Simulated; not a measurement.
# FH7NPSi2, SMILES F[SiH](P)N[SiH3]: energies of removing a hydrogen

Program: the Python package of the program (0.2.0).

Script `bde_fh7npsi2.py`:
```python
# -*- coding: utf-8 -*-
"""Cost of removing each kind of hydrogen from FH7NPSi2, fragments frozen."""

import dft as az
from ase import Atoms

BASIS = "def2-SVP"
FUNCTIONAL = "PBE0"
DISPERSION = "d3bj"


def energy_of(molecule, charge=0, unpaired=0):
    calc = (
        molecule.calculation()
        .basis(gaussian=BASIS)
        .functional(FUNCTIONAL, dispersion=DISPERSION)
        .accuracy("medium")
        .scf(lower_state_search="standard")
    )
    if charge:
        calc = calc.charge(charge)
    if unpaired:
        calc = calc.spin("collinear", total=unpaired)
    report = calc.run().report
    if report["published_state_doubts"]:
        print("  doubts:", report["published_state_doubts"])
    return report["free_energy_ev"]

def without(molecule, index):
    rest = az.Crystal.molecule()
    for i, site in enumerate(molecule.cartesian_sites):
        if i != index:
            rest = rest.atom(site.symbol, site.position_ang)
    return rest


def main():
    atoms = Atoms(["F", "Si", "P", "N", "Si", "H", "H", "H", "H", "H", "H", "H"], positions=[
        (-1.5021, 0.1767, 1.428),
        (-1.2181, 0.2343, -0.1438),
        (-0.6612, 2.2392, -0.8462),
        (0.0491, -0.8863, -0.5069),
        (1.1622, -0.9661, 0.6814),
        (-2.4149, -0.1716, -0.8927),
        (0.6572, 2.2946, -0.1894),
        (-0.0754, 1.8573, -2.0937),
        (-0.4612, -1.7916, -0.5102),
        (0.5725, -1.5198, 1.9558),
        (1.7616, 0.3748, 0.9195),
        (2.2071, -1.8966, 0.2321),
    ])
    geometry = az.Crystal.molecule_from_ase(atoms)

    whole = energy_of(geometry, 0)
    hydrogen = energy_of(az.Crystal.molecule().atom("H", (0, 0, 0)), 0, 1)
    print(f"E(molecule) = {whole:.5f} eV, E(H) = {hydrogen:.5f} eV")
    for index in [5, 7, 8]:
        radical = energy_of(without(geometry, index), 0, 1)
        print(f"H{index}: homolysis {(radical + hydrogen - whole):.3f} eV")


if __name__ == "__main__":
    main()
```

```console
$ python bde_fh7npsi2.py
E(molecule) = -29341.51196 eV, E(H) = -13.61361 eV
H5: homolysis 4.088 eV
H7: homolysis 3.559 eV
H8: homolysis 4.648 eV
```

Reading the output:
- These settings explore the input space; basis and method may be short of convergence.
- The geometry is a force-field or estimated start, not a minimum of this method, and the basis set is short of its limit. All parts are taken at fixed geometry, without zero-point energy.
- Timing: 34 s on 1 thread of Arm Neoverse V2, on a shared host, peak memory 0.42 GiB.
